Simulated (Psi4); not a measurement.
# M06-2X/def2-SVP run of C2H3BFN (SMILES FB1C=NC1)

What is the vertical ionisation energy of C2H3BFN at M06-2X/def2-SVP? 

The calculation is run with Psi4 1.11.

2 further runs of the same task are left out: 2 set aside as unsound or not needed. Runs told in other sessions of the task aren't counted.

## 1. The molecule

C2H3BFN: 8 atoms, total charge 0, spin state singlet. As SMILES, `FB1C=NC1`. The coordinates come from a PBE0-D4/def2-TZVP relaxation.

Bond lengths: F1–B2 1.312 Å, B2–C3 1.553 Å, C3–N4 1.291 Å, B2–C5 1.580 Å, N4–C5 1.510 Å, C3–H6 1.087 Å, C5–H7 1.093 Å, C5–H8 1.090 Å. Some angles: F1–B2–C3 135.6°, F1–B2–C5 135.3°, C3–B2–C5 86.1°, B2–C3–N4 90.7°, C3–N4–C5 99.2°, B2–C5–N4 82.2°, B2–C3–H6 145.8°, N4–C3–H6 122.6°, B2–C5–H7 120.5°, B2–C5–H8 118.9°.

## 2. Energy and gradient at M06-2X/def2-SVP

Input file input.dat:

```
memory 2200 mb

molecule m {
  0 1
  F
  B 1 1.311859
  C 2 1.553241 1 135.61418
  N 3 1.290611 2 90.66778 1 151.06682
  C 4 1.510305 3 99.22961 2 11.08004
  H 3 1.08709 4 122.5784 5 -177.30916
  H 5 1.092518 4 113.04483 3 -130.87369
  H 5 1.090386 7 109.00334 4 122.73864
  symmetry c1
}

set puream true
set e_convergence 1e-09
set d_convergence 1e-08
set scf_type pk
set dft_radial_points 99
set dft_spherical_points 590

energy_value, wavefunction = gradient("m06-2x/def2-SVP", return_wfn=True)
oeprop(wavefunction, "WIBERG_LOWDIN_INDICES", "MAYER_INDICES", "DIPOLE", title="M06-2X")
```

Run with:

```bash
$ psi4 -i input.dat -o output.dat -n 1
```

output.dat:

```text
[...]
  Running in c1 symmetry.
[...]
  Nuclear repulsion =  145.302492501054076
[...]
  Multiplicity = 1
[...]
  Nalpha       = 18
  Nbeta        = 18
[...]
    Number of basis functions: 85
[...]
   @RKS iter   1:  -257.02203540573515   -3.55470e-01   5.99430e-03 ADIIS/DIIS
[...]
   @RKS iter  13:  -257.15810590328726   -4.60432e-12   6.09177e-09 DIIS
[...]
    Orbital Energies [Eh]
    ---------------------
    Doubly Occupied:
       1A    -25.272322     2A    -14.788637     3A    -10.585462
       4A    -10.568355     5A     -7.130591     6A     -1.348999
       7A     -1.057745     8A     -0.774411     9A     -0.672863
      10A     -0.625215    11A     -0.592161    12A     -0.573542
      13A     -0.568511    14A     -0.515111    15A     -0.480886
      16A     -0.384340    17A     -0.380779    18A     -0.324568
[...]
  @RKS Final Energy:  -257.15810590328726
   => Energetics <=
    Nuclear Repulsion Energy =            145.3024925010540755
    One-Electron Energy =                -638.4541058775827196
    Two-Electron Energy =                 252.0160408779451870
    DFT Exchange-Correlation Energy =     -16.0225334047037862
    Empirical Dispersion Energy =           0.0000000000000000
    VV10 Nonlocal Energy =                  0.0000000000000000
    Total Energy =                       -257.1581059032872645
[...]
  -Total Gradient:
     Atom            X                  Y                   Z
    ------   -----------------  -----------------  -----------------
       1        0.000132651142    -0.000383064011     0.001535675960
       2       -0.000251285149     0.000240664992     0.001562148267
       3        0.000195738606    -0.003178349033    -0.001050819561
       4       -0.000415936264    -0.001078051636     0.000809697164
       5       -0.000013840735     0.004064153932    -0.000241240127
       6        0.000859416030     0.005564479039    -0.000952286786
       7       -0.003989083109    -0.002293615307     0.000561153153
       8        0.003458492252    -0.002911716489    -0.002170570386
[...]
 Multipole Moments:
 ------------------------------------------------------------------------------------
     Multipole            Electronic (a.u.)      Nuclear  (a.u.)        Total (a.u.)
 ------------------------------------------------------------------------------------
 L = 1.  Multiply by 2.5417464519 to convert [e a0] to [Debye]
 Dipole X            :         -1.0502380            0.7829571           -0.2672809
 Dipole Y            :         -0.9424606            1.0314399            0.0889793
 Dipole Z            :         -4.6639519            4.5216606           -0.1422914
 Magnitude           :                                                    0.3155998
[...]
```

Run time: 62 s. Hardware: 1 thread of Intel Xeon Platinum 8259CL at 2.50GHz (Skylake/Cascade Lake), shared host; peak memory 1.5 GiB.

## 3. The doublet cation: the energy at UM06-2X/def2-SVP

Input file c2h3bfn.json:

```json
{
  "schema_name": "qcschema_input",
  "schema_version": 1,
  "molecule": {
    "schema_name": "qcschema_molecule",
    "schema_version": 2,
    "symbols": ["F", "B", "C", "N", "C", "H", "H", "H"],
    "geometry": [0.40288961, -1.90352113, 3.6252506, -0.0455424, -0.57598852, 1.58018899, 0.60282263, 2.13255593, 0.65346729, 0.57428777, 1.37685445, -1.66522666, -0.57013037, -1.21055856, -1.28936013, 1.2406052, 4.00792014, 1.19789739, 0.48584859, -2.70741062, -2.24159313, -2.51635931, -1.22775506, -1.96588209],
    "molecular_charge": 1,
    "molecular_multiplicity": 2,
    "fix_symmetry": "c1"
  },
  "driver": "energy",
  "model": {
    "method": "m06-2x",
    "basis": "def2-SVP"
  },
  "keywords": {
    "reference": "uks",
    "puream": true,
    "e_convergence": 1e-09,
    "d_convergence": 1e-08,
    "scf_type": "pk",
    "dft_radial_points": 99,
    "dft_spherical_points": 590,
    "maxiter": 100,
    "scf_properties": ["DIPOLE", "WIBERG_LOWDIN_INDICES", "MAYER_INDICES"]
  }
}
```

Run with:

```bash
$ psi4 --qcschema c2h3bfn.json -n 1 --memory 2200MB
```

stdout:

```text
[...]
  Running in c1 symmetry.
[...]
  Nuclear repulsion =  145.302480544955358
[...]
  Multiplicity = 2
[...]
  Nalpha       = 18
  Nbeta        = 17
[...]
    Number of basis functions: 85
[...]
   @UKS iter   1:  -256.69686335757274   -3.02988e-02   5.15798e-03 ADIIS/DIIS
[...]
   @UKS iter  19:  -256.79137607586154   -2.58638e-11   9.82373e-09 DIIS
[...]
   @S^2 Observed:                7.634719592E-01
[...]
    Orbital Energies [Eh]
    ---------------------
    Alpha Occupied:
       1A    -25.497476     2A    -15.147887     3A    -10.884607
       4A    -10.836592     5A     -7.403253     6A     -1.569012
       7A     -1.378336     8A     -1.053111     9A     -0.961318
      10A     -0.871836    11A     -0.863479    12A     -0.810518
      13A     -0.805499    14A     -0.766946    15A     -0.763111
      16A     -0.675083    17A     -0.659705    18A     -0.644050
    Alpha Virtual:
      19A     -0.302885    20A     -0.172000    21A     -0.100125
      22A     -0.087559    23A     -0.057264    24A     -0.043879
      25A     -0.020470    26A      0.018174    27A      0.045081
[...]
  @UKS Final Energy:  -256.79137607586154
   => Energetics <=
    Nuclear Repulsion Energy =            145.3024805449553583
    One-Electron Energy =                -628.8457299385809165
    Two-Electron Energy =                 242.5892842274727172
    DFT Exchange-Correlation Energy =     -15.8374109097087050
    Empirical Dispersion Energy =           0.0000000000000000
    VV10 Nonlocal Energy =                  0.0000000000000000
    Total Energy =                       -256.7913760758615354
  UHF NO Occupations:
  HONO-2 :   16  A 1.9990030
  HONO-1 :   17  A 1.9946855
[...]
 Multipole Moments:
 ------------------------------------------------------------------------------------
     Multipole            Electronic (a.u.)      Nuclear  (a.u.)        Total (a.u.)
 ------------------------------------------------------------------------------------
 L = 1.  Multiply by 2.5417464519 to convert [e a0] to [Debye]
 Dipole X            :          0.4272266           -0.6714293           -0.2442027
 Dipole Y            :         -0.4923190            1.3570595            0.8647405
 Dipole Z            :          3.5170161           -4.4530754           -0.9360593
 Magnitude           :                                                    1.2975431
[...]
```

The result, in JSON:

```text
{
 "driver": "energy",
 "model": {
  "method": "m06-2x",
  "basis": "def2-SVP"
 },
 "success": true,
 "return_result": -256.79137607586154,
 "properties": {
  "calcinfo_nbasis": 85,
  "calcinfo_nmo": 85,
  "calcinfo_nalpha": 18,
  "calcinfo_nbeta": 17,
  "calcinfo_natom": 8,
  "nuclear_repulsion_energy": 145.30248054495536,
  "return_energy": -256.79137607586154,
  "scf_one_electron_energy": -628.8457299385809,
  "scf_two_electron_energy": 242.58928422747272,
  "scf_xc_energy": -15.837410909708705,
  "scf_dipole_moment": [-0.2442026578912077, 0.8647404764452287, -0.9360593210477788],
  "scf_total_energy": -256.79137607586154,
  "scf_iterations": 19
 }
}
```

It took 2 min on 1 thread of Intel Xeon Platinum 8259CL at 2.50GHz (Skylake/Cascade Lake), shared host; peak memory 1.5 GiB.

## 4. Outcome

Level: M06-2X/def2-SVP.

| quantity | value |
| --- | --- |
| singlet C2H3BFN: total energy | -257.15811 Eh |
| singlet C2H3BFN: dipole moment | 0.80 D |
| singlet C2H3BFN: HOMO energy | -8.83 eV |
| singlet C2H3BFN: LUMO energy | -0.54 eV |
| singlet C2H3BFN: HOMO–LUMO gap | 8.29 eV |
| singlet C2H3BFN: largest force on an atom | 0.294 eV/Å |
| doublet cation: total energy | -256.79138 Eh |
| doublet cation: HOMO energy (highest over α and β) | -17.24 eV |
| doublet cation: LUMO energy (lowest over α and β) | -11.00 eV |
| doublet cation: ⟨S²⟩ | 0.763 |
| vertical ionisation energy (to the doublet cation) | 9.979 eV |

In words: Removing an electron at fixed nuclei costs 9.98 eV (963 kJ/mol). The largest force (singlet C2H3BFN) is 0.29 eV/Å: the shape isn't a stationary point for this species at this level. The negative HOMO energy of the first species, 8.83 eV, lies 1.15 eV below that difference.
